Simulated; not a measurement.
# LiNd: what a guessed cell relaxes into, part 2 of 2

The task: take a trial cell of LiNd to zero force and stress.

DFT PBE, scalar-relativistic, plane waves, PAW; 4f electrons in the core of a trivalent norm-conserving potential. Earlier steps stand in the parts before.

## 4. Final relaxation

The end of the coarse run is made exact in the group found at a tolerance of 0.06 Å and reduced to its primitive cell.

input.yaml reads:

```yaml
crystal:
  lattice:
    - [0.0, 3.7797663677, 3.7797663677]
    - [3.7797663677, 0.0, 3.7797663677]
    - [3.7797663677, 3.7797663677, 0.0]
  atoms:
    - { symbol: Li, position: [0.5, 0.5, 0.5] }
    - { symbol: Li, position: [0.75, 0.75, 0.75] }
    - { symbol: Nd, position: [0.0, 0.0, 0.0] }
    - { symbol: Nd, position: [0.25, 0.25, 0.25] }
basis:
  ecutwfc: 660
kpoints:
  mp_grid: { grid: [10, 10, 10] }
hamiltonian:
  xc: pbe
  pseudopotentials:
    kind: paw
    paw: { Nd: "pseudopotentials/pbe/nc/lanthanide_3plus/Nd.nc.paw" }
scf:
  occupations: { method: gaussian, width: 0.1 }
output:
  forces: true
  stress: true
  eigenvalues: true
  write_density: true
  write_potential: true
  elf: true
  volumetric_format: npy
relax:
  adjacent_minimum: "off"
  f_tol: 0.01
  max_steps: 80
  cell: { stress_tol: 0.05 }
```

Run with:

```bash
$ dft run input.yaml --threads 1 --pin off --max-ram 2560MiB --backend cpu --events-out ev --progress --plain --runs-dir out
```

What it wrote:

```text
Warning: RAYON_NUM_THREADS=1 ignored (pool sized by the plan → 1); use --threads N
Nd: read from a norm-conserving record beside PAW files; such a site has no one-centre terms, and under a hybrid no exact exchange with its core (scaled_semilocal), whatever hamiltonian.pseudopotentials.frozen_core_exchange says
Engine: dft, aarch64-unknown-linux-gnu
Pseudopotentials: kind: paw
Pseudopotential: Li, paw, valence charge 3, recommended cutoff 420 eV (normal), Li.paw
Pseudopotential: Nd, nc, valence charge 11, recommended cutoff 653.07327 eV (normal), <dir>
Functional definition: PBE
  parameter kappa = 0.804
  parameter beta = 0.06672455060314922
  exchange = pbe_x(kappa = kappa, mu = beta*pi^2/3)
  correlation = pbe_c(beta = beta)
Crystal: 4 atoms, lattice volume = 108.000 Å³
Basis set: ecut = 660 eV, 4111 PW (Γ), exchange–correlation on 90×90×90 points (8 copies of the dense FFT grid, shifted against one another)
Bands: 18, of which v1, the nominal top of the filled ones, is band 14 counted from 1 (13 counted from 0)
Symmetry: 48 space group operations
Space group: Fd-3m (ITA 227), of the structure as read, at distance tolerance 4.8e-5 Å
k-points: 47 of 1000
Non-local potential: Li, projectors of the file, l = 0: 3, l = 1: 2, l = 2: 1
Non-local potential: Nd, projectors of the file, l = 0: 2, l = 1: 2, l = 2: 2, l = 3: 1
PAW form: soft (Blöchl's): semilocal exchange-correlation on the pseudo side does not see the compensation charge
PAW one-centre angular grid: Li, 110 points (default); XC on 64 Gauss nodes
Initial density: superposition of atomic densities (chi_scale 0.1, normalization cell, long waves kept (reshape's long-wave potential 0.00 eV rms))
Initial wavefunctions: pseudopotential atomic-orbital guess
Functional: x = pbe(κ = 0.804, μ = 0.2195149727645171), c = pbe(β = 0.06672455060314922)
SCF iter   1: F=—  HF=-2488.520793 eV  |F-HF|=—  |Δ(HF+E_count)|=         —  Δρ=1.25e-2  dr2=3.56e-1  ethr=3.10e-3  ⟨swp⟩=5.4  Hψ=3641  notcnv=0
preconditioner: auto → Kerker (q_TF=auto, 2.179 Å⁻¹)  [metal: Δε(μ)=0.030 eV  Ē_g=2.104 eV  σ=0.100 eV  W_gap=0.17  n_scr=14 (ndim 8)  ℏωp=10.1 eV  f_vac=0.000  D(μ)=2.85/eV (n_scr^D=14)]
SCF iter   2: F=—  HF=-2488.429354 eV  |F-HF|=—  |Δ(HF+E_count)|=   9.14e-2  Δρ=7.19e-3  dr2=1.21e-1  ethr=1.27e-3  ⟨swp⟩=2.0  Hψ=1337  notcnv=0
SCF iter   3: F=—  HF=-2488.396071 eV  |F-HF|=—  |Δ(HF+E_count)|=   3.33e-2  Δρ=9.70e-4  dr2=6.81e-4  ethr=4.31e-4  ⟨swp⟩=2.9  Hψ=1584  notcnv=0
SCF iter   4: F=—  HF=-2488.395882 eV  |F-HF|=—  |Δ(HF+E_count)|=   1.88e-4  Δρ=3.71e-4  dr2=2.44e-4  ethr=2.43e-6  ⟨swp⟩=2.4  Hψ=1447  notcnv=0
SCF iter   5: F=—  HF=-2488.395828 eV  |F-HF|=—  |Δ(HF+E_count)|=   5.45e-5  Δρ=7.81e-5  dr2=8.88e-6  ethr=8.72e-7  ⟨swp⟩=2.4  Hψ=1188  notcnv=0
SCF iter   6: F=—  HF=-2488.395776 eV  |F-HF|=—  |Δ(HF+E_count)|=   5.13e-5  Δρ=1.09e-5  dr2=1.72e-7  ethr=3.17e-8  ⟨swp⟩=2.6  Hψ=1450  notcnv=0
SCF iter   7: F=-2488.395776 eV  HF=-2488.395776 eV  |F-HF|=3.37e-9  |Δ(HF+E_count)|=   2.43e-8  Δρ=2.26e-6  dr2=9.03e-9  ethr=3.57e-10  ⟨swp⟩=11.0  Hψ=6735  notcnv=0
SCF 1 converged in 7 iterations: F = -2488.395776 eV  dr2 = 9.03e-9
relax step   1: F+E_penalty+E_count = -2488.39577645 eV  Δ(F+E_penalty+E_count) = +0.000e0 eV  max|allowed force component| = 1.412e-17 eV/Å  Δτ_max = 0.0000 Å  P = -0.389 GPa  Ω = 108.000 Å³  (7 SCF iters, dr2 threshold 1.00e-7 eV, accepted)
Crystal: 4 atoms, lattice volume = 106.268 Å³
Initial density: handed on by an earlier stage of this run
Initial wavefunctions: those handed on with the density
iter 1 solved again at ethr=5.53e-7 eV; its pass at ethr=3.10e-3 eV (dr2=1.55e-4 eV) is discarded
SCF iter   1: F=—  HF=-2488.398402 eV  |F-HF|=—  |Δ(HF+E_count)|=         —  Δρ=4.31e-4  dr2=1.47e-4  ethr=5.53e-7  ⟨swp⟩=3.1  Hψ=6386  notcnv=0
preconditioner: auto → Kerker (q_TF=auto, 2.184 Å⁻¹)  [metal: Δε(μ)=0.022 eV  Ē_g=2.037 eV  σ=0.100 eV  W_gap=0.12  n_scr=14 (ndim 8)  ℏωp=10.2 eV  f_vac=0.000  D(μ)=3.12/eV (n_scr^D=14)]
SCF iter   2: F=—  HF=-2488.398352 eV  |F-HF|=—  |Δ(HF+E_count)|=   5.05e-5  Δρ=2.32e-4  dr2=4.40e-5  ethr=5.25e-7  ⟨swp⟩=1.7  Hψ=1228  notcnv=0
SCF iter   3: F=—  HF=-2488.398332 eV  |F-HF|=—  |Δ(HF+E_count)|=   1.93e-5  Δρ=2.19e-5  dr2=1.11e-6  ethr=1.57e-7  ⟨swp⟩=2.0  Hψ=1406  notcnv=0
SCF iter   4: F=-2488.398332 eV  HF=-2488.398332 eV  |F-HF|=3.29e-9  |Δ(HF+E_count)|=   1.97e-7  Δρ=4.26e-6  dr2=2.32e-8  ethr=1.35e-9  ⟨swp⟩=11.6  Hψ=6951  notcnv=0
SCF 2 converged in 4 iterations: F = -2488.398332 eV  dr2 = 2.32e-8
relax step   2: F+E_penalty+E_count = -2488.39833217 eV  Δ(F+E_penalty+E_count) = -2.556e-3 eV  max|allowed force component| = 1.287e-17 eV/Å  Δτ_max = 0.0000 Å  P = -0.074 GPa  Ω = 106.268 Å³  energy of the carried Pulay correction = +4.179e-5 eV  (4 SCF iters, dr2 threshold 3.79e-7 eV, accepted)
Crystal: 4 atoms, lattice volume = 105.872 Å³
Basis set: ecut = 660 eV, 4015 PW (Γ), exchange–correlation on 90×90×90 points (8 copies of the dense FFT grid, shifted against one another)
iter 1 solved again at ethr=3.25e-7 eV; its pass at ethr=3.10e-3 eV (dr2=9.10e-5 eV) is discarded
SCF iter   1: F=—  HF=-2488.398489 eV  |F-HF|=—  |Δ(HF+E_count)|=         —  Δρ=9.89e-5  dr2=7.83e-6  ethr=3.25e-7  ⟨swp⟩=3.1  Hψ=5750  notcnv=0
preconditioner: auto → Kerker (q_TF=auto, 2.186 Å⁻¹)  [metal: Δε(μ)=0.012 eV  Ē_g=2.043 eV  σ=0.100 eV  W_gap=0.07  n_scr=14 (ndim 8)  ℏωp=10.2 eV  f_vac=0.000  D(μ)=3.13/eV (n_scr^D=14)]
SCF iter   2: F=—  HF=-2488.398433 eV  |F-HF|=—  |Δ(HF+E_count)|=   5.60e-5  Δρ=5.55e-5  dr2=2.62e-6  ethr=2.80e-8  ⟨swp⟩=2.1  Hψ=1421  notcnv=0
SCF iter   3: F=—  HF=-2488.398432 eV  |F-HF|=—  |Δ(HF+E_count)|=   1.16e-6  Δρ=6.83e-6  dr2=8.30e-8  ethr=9.36e-9  ⟨swp⟩=2.0  Hψ=1415  notcnv=0
SCF iter   4: F=-2488.398432 eV  HF=-2488.398432 eV  |F-HF|=3.26e-9  |Δ(HF+E_count)|=   9.85e-9  Δρ=2.45e-6  dr2=6.27e-9  ethr=4.83e-11  ⟨swp⟩=9.6  Hψ=5971  notcnv=0
SCF 3 converged in 4 iterations: F = -2488.398432 eV  dr2 = 6.27e-9
relax step   3: F+E_penalty+E_count = -2488.39843172 eV  Δ(F+E_penalty+E_count) = -9.955e-5 eV  max|allowed force component| = 3.645e-17 eV/Å  Δτ_max = 0.0000 Å  P = +0.001 GPa  Ω = 105.872 Å³  energy of the carried Pulay correction = +5.143e-5 eV  (4 SCF iters, dr2 threshold 1.35e-8 eV, accepted)
Initial wavefunctions: pseudopotential atomic-orbital guess (no wavefunctions were taken with the density)
iter 1 solved again at ethr=4.51e-8 eV; its pass at ethr=3.10e-3 eV (dr2=1.26e-5 eV) is discarded
SCF iter   1: F=—  HF=-2488.398429 eV  |F-HF|=—  |Δ(HF+E_count)|=         —  Δρ=6.82e-6  dr2=7.96e-9  ethr=4.51e-8  ⟨swp⟩=4.8  Hψ=6980  notcnv=0
SCF iter   2: F=—  HF=-2488.398376 eV  |F-HF|=—  |Δ(HF+E_count)|=   5.29e-5  Δρ=3.62e-6  dr2=2.99e-9  ethr=2.84e-11  ⟨swp⟩=2.9  Hψ=1852  notcnv=0
SCF iter   3: F=—  HF=-2488.398376 eV  |F-HF|=—  |Δ(HF+E_count)|=   8.32e-9  Δρ=3.34e-7  dr2=1.66e-10  ethr=1.07e-11  ⟨swp⟩=2.0  Hψ=1506  notcnv=0
SCF iter   4: F=-2488.398376 eV  HF=-2488.398376 eV  |F-HF|=2.27e-12  |Δ(HF+E_count)|=  2.91e-11  Δρ=1.25e-7  dr2=1.42e-11  ethr=1.00e-12  ⟨swp⟩=7.2  Hψ=4327  notcnv=0
SCF 4 converged in 4 iterations: F = -2488.398376 eV  dr2 = 1.42e-11
relax step   4: F+E_penalty+E_count = -2488.39837609 eV  Δ(F+E_penalty+E_count) = +5.563e-5 eV  max|allowed force component| = 4.445e-17 eV/Å  Δτ_max = 0.0000 Å  P = +0.002 GPa  Ω = 105.872 Å³  stress off target by 1.66e-3 GPa  SCF on the basis re-selected at this cell (its energy is not comparable with the rows above)  (4 SCF iters)
basis re-selected at this cell: Δ(F+E_penalty+E_count) = +5.563e-5 eV, ΔP = +0.001 GPa vs the last step (what re-selecting the basis moved, of the pressure what is left beyond the Pulay correction that the steps carried, after the strain that the cell walked since its last selection, with what the two solves' SCF thresholds leave and, on support functions, any second-order correction that the steps lacked; it is no measure of the basis error at this ecutwfc). This SCF's stress stands 1.66e-3 GPa from its target on what of the cell is left free (relax.cell.stress_tol is 5.00e-2 GPa) and its largest allowed force component is 4.44e-17 eV/Å (relax.f_tol is 1.00e-2 eV/Å): within both
SCF converged after 4 iterations
Free energy (F): -2488.398376 eV
Harris-Foulkes:  -2488.398376 eV  (|F-HF|=2.27e-12)
Internal energy: -2488.382723 eV  (E = F + TS)
E sigma→0 (E₀):  -2488.390550 eV
Entropy (-TS):   -0.015653 eV (-3.913 meV/atom)
Fermi energy:    7.606449 eV
--- Per-component energies (eV) ---
  E_band       = -368.250247
  E_kinetic    = 525.922533
  E_local      = -1276.753322  (includes V_loc(G=0)·N_el)
  E_nonlocal   = 38.009649
  E_hartree    = 377.805177
  E_xc         = -529.100204
  E_vxc        = -385.703963  (∫ρ·V_xc dr)
  E_paw        = -42.064107  (= ΣΔE_a)
  E_vpaw       = -25.335399  (= ΣTr[D̂ρ^β])
  E_aug_tail   = -0.000102  (compensation charges beyond the density's cutoff)
  E_ewald      = -1582.202347
  E_smearing   = -0.015653  (= −TS)
  E_closure    = 0.000000  (closes the sum)
  Σ components = -2488.398376   (vs F -2488.398376, Δ=0.00e0)
--- Forces (eV/Å), atoms counted from 1 ---
  atom   1  Li    -0.00000000     0.00000000    -0.00000000
  atom   2  Li     0.00000000    -0.00000000     0.00000000
  atom   3  Nd     0.00000000     0.00000000     0.00000000
  atom   4  Nd    -0.00000000    -0.00000000    -0.00000000
  max |Σ_I F_I| component: 2.08e-17 eV/Å
--- Stress (GPa, compression-positive) ---
        0.001658      -0.000000      -0.000000
       -0.000000       0.001658      -0.000000
       -0.000000      -0.000000       0.001658
  P = ⅓ Tr σ = 0.0017 GPa (0.017 kbar)
--- Band table (eV; the first three rows and the last of 47) ---
  k-point 0: bands = ["-38.2510", "-38.2448", "-30.8998", "-30.5868", "-12.2566", "-12.2566", "-12.2566", "-11.5371", "-11.5371", "-11.5371", "3.7971", "7.0820", "7.0820", "7.4728", "7.4728", "7.4728", "8.6814", "8.6814"]
  k-point 1: bands = ["-38.2509", "-38.2449", "-30.8943", "-30.5926", "-12.2659", "-12.2659", "-12.2572", "-11.5374", "-11.5269", "-11.5269", "3.8991", "6.8895", "6.8895", "7.4998", "7.7580", "7.7580", "8.3987", "8.6497"]
  k-point 2: bands = ["-38.2506", "-38.2452", "-30.8786", "-30.6091", "-12.2892", "-12.2892", "-12.2591", "-11.5377", "-11.5013", "-11.5013", "4.1898", "6.6942", "6.6942", "7.5537", "7.8182", "8.0820", "8.0820", "8.7025"]
  k-point 46: bands = ["-38.2479", "-38.2479", "-30.7454", "-30.7454", "-12.4355", "-12.4355", "-11.9026", "-11.9026", "-11.3455", "-11.3455", "5.8723", "5.8723", "7.0962", "7.0962", "7.7091", "7.7091", "8.7679", "8.7679"]
--- Relaxed structure (3 steps of the walk, 3 accepted, 1 SCFs on fresh bases) ---
  F+E_penalty+E_count = -2488.39837609 eV   max|allowed force component| = 4.445e-17 eV/Å   (the final SCF, on the basis selected at the relaxed cell)
  cell:  # Å, volume = 105.8724 Å³
    - [4.617680904811629e-34, 3.7547774828987426, 3.7547774828987426]
    - [3.7547774828987426, 4.060374588713673e-34, 3.7547774828987426]
    - [3.7547774828987426, 3.7547774828987426, 9.71305293770722e-35]
  atoms:
    - { symbol: Li, position: [0.5, 0.5, 0.5] }
    - { symbol: Li, position: [0.75, 0.75, 0.75] }
    - { symbol: Nd, position: [8.479010304629111e-35, -6.807092779772666e-35, -5.506712482662099e-35] }
    - { symbol: Nd, position: [0.25, 0.25, 0.25] }
```

It took 40 s on 1 thread of Arm Neoverse V1, shared host; peak memory 0.47 GiB.

Step by step:

```
step  energy from step 1 (eV/cell)  largest force component (eV/Å)  pressure (GPa)  volume (Å³)
   1                        0.0000                          0.0000           -0.39       108.00
   2                       -0.0026                          0.0000           -0.07       106.27
   3                       -0.0027                          0.0000            0.00       105.87
   4                       -0.0026                          0.0000            0.00       105.87
```

Step 1 is the start. Step 4 repeats the geometry before it on a plane-wave basis chosen anew for that cell, so its energy need not be comparable with the rows above.

Lengths and angles in the start's conventional setting:

|  | before | after | change |
| --- | --- | --- | --- |
| a (Å) | 7.560 | 7.510 | -0.7 % |
| b (Å) | 7.560 | 7.510 | -0.7 % |
| c (Å) | 7.560 | 7.510 | -0.7 % |
| volume (Å³/atom) | 27.00 | 26.47 | -2.0 % |
| shortest distance (Å) | 3.273 | 3.252 | -0.7 % |
| space group (0.01 Å) | Fd-3m | Fd-3m | same |

Forces and stress were held to the start's 48 operations: a distortion of lower symmetry was not tested.

Axes a, b and c in the maps are those of this run's conventional cell (a, b, c = 7.510, 7.510, 7.510 Å).

Density in a lattice plane of the grid's cell (edges 7.51 and 7.51 Å, at 0.000 of the third edge), which holds Li and Nd.

Ten even steps from '0' (0.06 e/Å³) to '9' (8.46 e/Å³):
```
122000000001310000000022
210000000000000000000001
000000000000000000000000
000000000000000000000000
000000000000000000000000
000000000000000000000000
000000000000000000000000
000000000001210000000000
310000000022122000000001
950000000121012100000005
310000000022122000000001
000000000001210000000000
000000000000000000000000
000000000000000000000000
000000000000000000000000
000000000000000000000000
000000000000000000000000
210000000000000000000001
122000000001310000000022
012100000005950000000121
```
Columns run along the first of these edges and rows up along the second, over one cell in 24 and 20 even steps from the bottom left corner. Atoms in the plane (fractional): Li at (0.00, 0.50), Li at (0.50, 1.00), Nd at (0.00, 0.00), Nd at (0.50, 0.50).

ELF in the same plane.

Ten even steps from '0' (0.02) to '9' (0.95):
```
468722454105950145422796
987312455300000355421378
542113445443234554431124
222233444555555544433222
344444344444344444444444
555544433222222233444555
234454431124542113445543
000355421378987312455300
950145422786469722454105
991045323882028832354019
950145422796468722454105
000355421378987312455300
234554431124542113445443
555544433222222233444555
344444444444344444344444
222233444555555544433222
542113445543234454431124
987312455300000355421378
469722454105950145422786
028832354019991045323882
```
Columns run along the first of these edges and rows up along the second, over one cell in 24 and 20 even steps from the bottom left corner. Atoms in the plane (fractional): Li at (0.00, 0.50), Li at (0.50, 1.00), Nd at (0.00, 0.00), Nd at (0.50, 0.50).

Both are smooth fields of the valence electrons: close to the nuclei they are not physical.

The highest ELF values outside the cores: 0.59 between the atoms, 1.7 Å from Li.

## 5. Changing settings: xc_grid 3, dispersion d4, ecutwfc left out

input.yaml reads:

```yaml
crystal:
  lattice:
    - [0.0, 3.7547774829, 3.7547774829]
    - [3.7547774829, 0.0, 3.7547774829]
    - [3.7547774829, 3.7547774829, 0.0]
  atoms:
    - { symbol: Li, position: [0.5, 0.5, 0.5] }
    - { symbol: Li, position: [0.75, 0.75, 0.75] }
    - { symbol: Nd, position: [0.0, 0.0, 0.0] }
    - { symbol: Nd, position: [0.25, 0.25, 0.25] }
basis:
  xc_grid: 3
kpoints:
  mp_grid: { grid: [10, 10, 10] }
hamiltonian:
  xc: pbe
  pseudopotentials:
    kind: paw
    paw: { Nd: "pseudopotentials/pbe/nc/lanthanide_3plus/Nd.nc.paw" }
  dispersion: d4
scf:
  occupations: { method: gaussian, width: 0.1 }
output:
  forces: true
  eigenvalues: true
  stress: true
```

Run with:

```bash
$ dft run input.yaml --threads 1 --pin off --max-ram 2560MiB --backend cpu --events-out ev --progress --plain --runs-dir out
```

What it wrote, cut to the lines that bear on the results:

```text
Warning: RAYON_NUM_THREADS=1 ignored (pool sized by the plan → 1); use --threads N
Nd: read from a norm-conserving record beside PAW files; such a site has no one-centre terms, and under a hybrid no exact exchange with its core (scaled_semilocal), whatever hamiltonian.pseudopotentials.frozen_core_exchange says
[...]
[... 4 set-up lines as earlier in the session ...]
[...]
Crystal: 4 atoms, lattice volume = 105.872 Å³
Basis set: ecut = 653.07327 eV, 4015 PW (Γ), exchange–correlation on 135×135×135 points (27 copies of the dense FFT grid, shifted against one another)
Bands: 18, of which v1, the nominal top of the filled ones, is band 14 counted from 1 (13 counted from 0)
[... 1 set-up line as earlier in the session ...]
[...]
SCF converged after 7 iterations
Free energy (F): -2488.900109 eV
[...]
E sigma→0 (E₀):  -2488.892282 eV
Entropy (-TS):   -0.015653 eV (-3.913 meV/atom)
Fermi energy:    7.606454 eV
[...]
--- Forces (eV/Å), atoms counted from 1 ---
  atom   1  Li    -0.00000000    -0.00000000     0.00000000
  atom   2  Li    -0.00000000    -0.00000000     0.00000000
  atom   3  Nd     0.00000000     0.00000000     0.00000000
  atom   4  Nd     0.00000000    -0.00000000    -0.00000000
[...]
--- Stress (GPa, compression-positive) ---
       -0.770194       0.000000      -0.000000
        0.000000      -0.770194      -0.000000
       -0.000000      -0.000000      -0.770194
  P = ⅓ Tr σ = -0.7702 GPa (-7.702 kbar)
--- Band table (eV; the first three rows and the last of 47) ---
  k-point 0: bands = ["-38.2512", "-38.2450", "-30.8998", "-30.5868", "-12.2566", "-12.2566", "-12.2566", "-11.5371", "-11.5371", "-11.5371", "3.7970", "7.0820", "7.0820", "7.4728", "7.4728", "7.4728", "8.6814", "8.6814"]
[...]
```

Run time: 8.8 s. Hardware: 1 thread of Arm Neoverse V1, shared host; peak memory 0.5 GiB.

| run | ending | energy change | pressure (GPa) | gap (eV) | force (eV/Å) | cycles | time |
| --- | --- | --- | --- | --- | --- | --- | --- |
| step 4 | converged | 0 | 0.0 | 0.00 | 0.00 | - | 40 s |
| variant | converged | -125.4 meV/atom (dispersion and other settings together) | -0.8 | 0.00 | 0.00 | 7 | 8.8 s |

Changing the numerical grids, dispersion term and cutoff moves the energy by -125.4 meV/atom, and the pressure goes from 0.0 to -0.8 GPa.

## 6. Results

The summary covers parts 1 to 2. Changes of volume or cell count from the first structure of part 1.

| quantity | value |
| --- | --- |
| symmetry at the end (tolerance 0.05 Å) | space group Fd-3m (No. 227) |
| conventional cell | a = 7.510 Å, b = 7.510 Å, c = 7.510 Å, α = 90.00°, β = 90.00°, γ = 90.00° |
| volume | 26.47 Å³/atom |
| energy over the elements | +0.24 eV/atom |
| gap on the mesh | none (metal) |

The space group Fd-3m (No. 227) is kept, and the volume per atom grows by 25.5 % from the first guess. With a positive formation energy it can't be a ground state. No finished test with a distortion of lower symmetry is shown, so the end may be a saddle point. Spin-orbit coupling is left out for Nd. The lanthanide's 4f electrons sit in the core of its potential, so it is trivalent by construction and shows no f bands or moments.

